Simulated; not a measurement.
# A two-dimensional sheet of Mo₂N of the M2X type: a line through an energy map, part 2 of 2

How does the energy of a two-dimensional sheet of Mo₂N of the M2X type (3 atoms in the cell) vary with lattice constant a of the sheet (both vectors scaled alike), at thickness: height of Mo1 above Mo2, all heights scaled alike = 2.821 Å?

DFT PBE+D3(BJ), scalar-relativistic, plane waves, PAW. Earlier steps stand in the parts before.

## (7) The run at (2.919 Å, 2.821 Å)

input.yaml

```yaml
crystal:
  lattice:
    - [2.919, 0.0, 0.0]
    - [-1.4595, 2.5279281536, 0.0]
    - [0.0, 0.0, 30.0]
  atoms:
    - { symbol: Mo, position: [0.3333333333, 0.6666666667, 0.5470166667] }
    - { symbol: Mo, position: [0.6666666667, 0.3333333333, 0.4529833333] }
    - { symbol: "N", position: [0.0, 0.0, 0.5] }
  periodic: [true, true, false]
basis:
  ecutwfc: 420
kpoints:
  mp_grid: { grid: [18, 18, 1] }
hamiltonian:
  xc: pbe
  pseudopotentials: { kind: paw, paw: { folder: soft_1 } }
  dispersion: d3bj
scf:
  occupations: { method: gaussian, width: 0.1 }
output:
  forces: true
  stress: true
  eigenvalues: true
```

Command:

```bash
> dft run input.yaml --threads 2 --pin off --max-ram 6144MiB --backend cpu --events-out ev --progress --plain --runs-dir out
```

Standard output, shortened:

```text
Warning: RAYON_NUM_THREADS=2 ignored (pool sized by the plan → 2); use --threads N
[...]
Pseudopotentials: kind: paw
Pseudopotential: Mo, paw, valence charge 14, recommended cutoff 420 eV (normal), <dir>
Pseudopotential: N, paw, valence charge 5, recommended cutoff 420 eV (normal), <dir>
Functional definition: PBE
[...]
Crystal: 3 atoms, lattice volume = 221.371 Å³
Basis set: ecut = 420 eV, 4313 PW (Γ), exchange–correlation on 40×40×432 points (8 copies of the dense FFT grid, shifted against one another)
Bands: 21, of which v1, the nominal top of the filled ones, is band 17 counted from 1 (16 counted from 0)
Symmetry: 12 space group operations
Space group: P-3m1 (ITA 164), of the structure as read, at distance tolerance 6.0e-5 Å
k-points: 37 of 324
[...]
SCF iter   1: F=—  HF=-10298.345858 eV  |F-HF|=—  |Δ(HF+E_count)|=         —  Δρ=7.29e-2  dr2=1.68e1  ethr=3.10e-3  ⟨swp⟩=12.1  Hψ=6098  notcnv=0
[...]
SCF iter  10: F=-10294.508885 eV  HF=-10294.508885 eV  |F-HF|=3.62e-8  |Δ(HF+E_count)|=   1.31e-8  Δρ=1.86e-6  dr2=1.14e-8  ethr=3.03e-10  ⟨swp⟩=6.0  Hψ=3055  notcnv=0
[...]
SCF converged after 10 iterations
Free energy (F): -10294.508885 eV
[...]
E sigma→0 (E₀):  -10294.501029 eV
Entropy (-TS):   -0.015713 eV (-5.238 meV/atom)
Fermi energy:    -4.978780 eV
[...]
--- Forces (eV/Å), atoms counted from 1 ---
  atom   1  Mo    -0.00000000     0.00000000    -1.55185745
  atom   2  Mo     0.00000000    -0.00000000     1.55185745
  atom   3  N      0.00000000     0.00000000     0.00000000
[...]
--- 2D stress c σ (N/m, compression-positive) ---
      -16.202382       0.000000       0.000000
        0.000000     -16.202382       0.000000
        0.000000       0.000000       0.000000
  P = ½ c Tr σ = -16.2024 N/m
--- Band table (eV; the first three rows and the last of 37) ---
  k-point 0: bands = ["-66.6124", "-66.5920", "-40.9557", "-40.7112", "-40.1875", "-40.1875", "-40.1768", "-40.1768", "-21.4419", "-12.3073", "-9.4713", "-9.4713", "-8.5691", "-6.0530", "-6.0530", "-5.9409", "-5.7247", "-5.2038", "-4.6292", "-4.6292", "-4.3644"]
[...]
```

Wall time 5.8 s (2 threads of Arm Neoverse V2, shared host); peak memory 0.5 GiB.

Read from this run: work function 4.98 eV.

## (8) Grid point (2.993 Å, 2.821 Å)

Edit input.yaml of step 7 so:

```diff
@@ -2,4 +2,4 @@
   lattice:
-    - [2.919, 0.0, 0.0]
-    - [-1.4595, 2.5279281536, 0.0]
+    - [2.993, 0.0, 0.0]
+    - [-1.4965, 2.5920140335, 0.0]
     - [0.0, 0.0, 30.0]
```

Command:

```bash
> dft run input.yaml --threads 2 --pin off --max-ram 6144MiB --backend cpu --events-out ev --progress --plain --runs-dir out
```

Standard output, shortened:

```text
Warning: RAYON_NUM_THREADS=2 ignored (pool sized by the plan → 2); use --threads N
[...]
[... 4 set-up lines as earlier in the session ...]
[...]
Crystal: 3 atoms, lattice volume = 232.737 Å³
Basis set: ecut = 420 eV, 4409 PW (Γ), exchange–correlation on 48×48×432 points (8 copies of the dense FFT grid, shifted against one another)
Bands: 21, of which v1, the nominal top of the filled ones, is band 17 counted from 1 (16 counted from 0)
[... 1 set-up line as earlier in the session ...]
Space group: P-3m1 (ITA 164), of the structure as read, at distance tolerance 6.2e-5 Å
k-points: 37 of 324
[...]
SCF iter   1: F=—  HF=-10297.972642 eV  |F-HF|=—  |Δ(HF+E_count)|=         —  Δρ=7.15e-2  dr2=1.74e1  ethr=3.10e-3  ⟨swp⟩=11.5  Hψ=6000  notcnv=0
[...]
SCF iter   9: F=-10294.061310 eV  HF=-10294.061310 eV  |F-HF|=1.29e-8  |Δ(HF+E_count)|=   3.81e-7  Δρ=3.93e-6  dr2=5.67e-8  ethr=3.03e-10  ⟨swp⟩=14.0  Hψ=5142  notcnv=0
[...]
SCF converged after 9 iterations
Free energy (F): -10294.061310 eV
[...]
E sigma→0 (E₀):  -10294.053266 eV
Entropy (-TS):   -0.016088 eV (-5.363 meV/atom)
Fermi energy:    -4.927371 eV
[...]
--- Forces (eV/Å), atoms counted from 1 ---
  atom   1  Mo    -0.00000000     0.00000000    -2.13533266
  atom   2  Mo     0.00000000    -0.00000000     2.13533266
  atom   3  N      0.00000000     0.00000000     0.00000000
[...]
--- 2D stress c σ (N/m, compression-positive) ---
      -21.347130       0.000000       0.000000
        0.000000     -21.347130       0.000000
        0.000000       0.000000       0.000000
  P = ½ c Tr σ = -21.3471 N/m
--- Band table (eV; the first three rows and the last of 37) ---
  k-point 0: bands = ["-66.5812", "-66.5633", "-40.8857", "-40.6735", "-40.2319", "-40.2319", "-40.2209", "-40.2209", "-21.1130", "-11.9731", "-9.3483", "-9.3483", "-8.2295", "-5.9417", "-5.9417", "-5.8684", "-5.5939", "-5.0002", "-4.6029", "-4.6029", "-4.4777"]
[...]
```

Wall time 5.6 s (2 threads of Arm Neoverse V2, shared host); peak memory 0.53 GiB.

Read from this run: work function 4.93 eV.

## (9) What came out

This closing draws on all 2 parts.

```
lattice constant a of the sheet (both vectors scaled alike) (Å)  step  energy (meV/atom)  slope (meV/atom per Å)  work function of the top face (eV)
                                                          2.550     –                449                   −4527                                5.19
                                                          2.624     3                185                   −2680                                5.17
                                                          2.698     4                 43                   −1210                                5.14
                                                          2.772     5                  0                       5                                5.09
                                                          2.846     6                 37                     961                                5.03
                                                          2.919     7                136                    1704                                4.98
                                                          2.993     8                285                    2302                                4.93
```

Energies count from the lowest point of the line. Rows without a step come from runs not printed here or follow by symmetry. Slopes come from the forces (and the stress, where the cell changes), not from differences of energies.

In words: Of the points computed the energy is lowest at 2.772 Å. Energies and slopes round the minimum, fitted together, put the minimum at 2.7716 Å, with a curvature of about 15000 meV/atom per Å². The well is lopsided: two grid steps out, the energy rises by 185 meV/atom towards smaller values and 136 meV/atom towards larger ones. The highest point computed, at 2.550 Å, lies 449 meV/atom above the lowest. This is one cut through a surface in two coordinates; it holds the lowest point sampled, which need not be a minimum. Spin polarisation is off in the runs that give these values; a magnetic solution could lie lower.
